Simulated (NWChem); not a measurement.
**Correlation energy of imidazole (C$_{3}$H$_{4}$N$_{2}$)**

SMILES: c1c[nH]cn1
```xyz
9

C      0.8914     0.7617     0.0000
C      0.9839    -0.6129     0.0000
N     -0.3200    -1.0584     0.0000
C     -1.1249     0.0466     0.0000
N     -0.4237     1.1565     0.0000
H      1.7070     1.4842     0.0000
H      1.8322    -1.2927     0.0000
H     -0.6227    -2.0250     0.0000
H     -2.2130    -0.0265     0.0000
```
Charge 0, spin multiplicity 1.

The numbers come from NWChem runs, not from measurements. Structure: optimised with B3LYP/def2-SVP, a minimum by its harmonic frequencies.

Basis set: STO-3G. Each correlation energy counts from its own Hartree-Fock reference.

The correlated methods keep 5 core orbitals frozen. Coupled-cluster values serve here as a point of comparison, not as the truth.

Q: One of these methods gave a correlation energy of -288.3 mHa. Which?
(A) CCSD
(B) CR-CCSD[T]
(C) SCS-MP2
(D) MP2

A: D, MP2. The others give -294.0 (SCS-MP2), -343.8 (CR-CCSD[T]), -337.4 (CCSD).
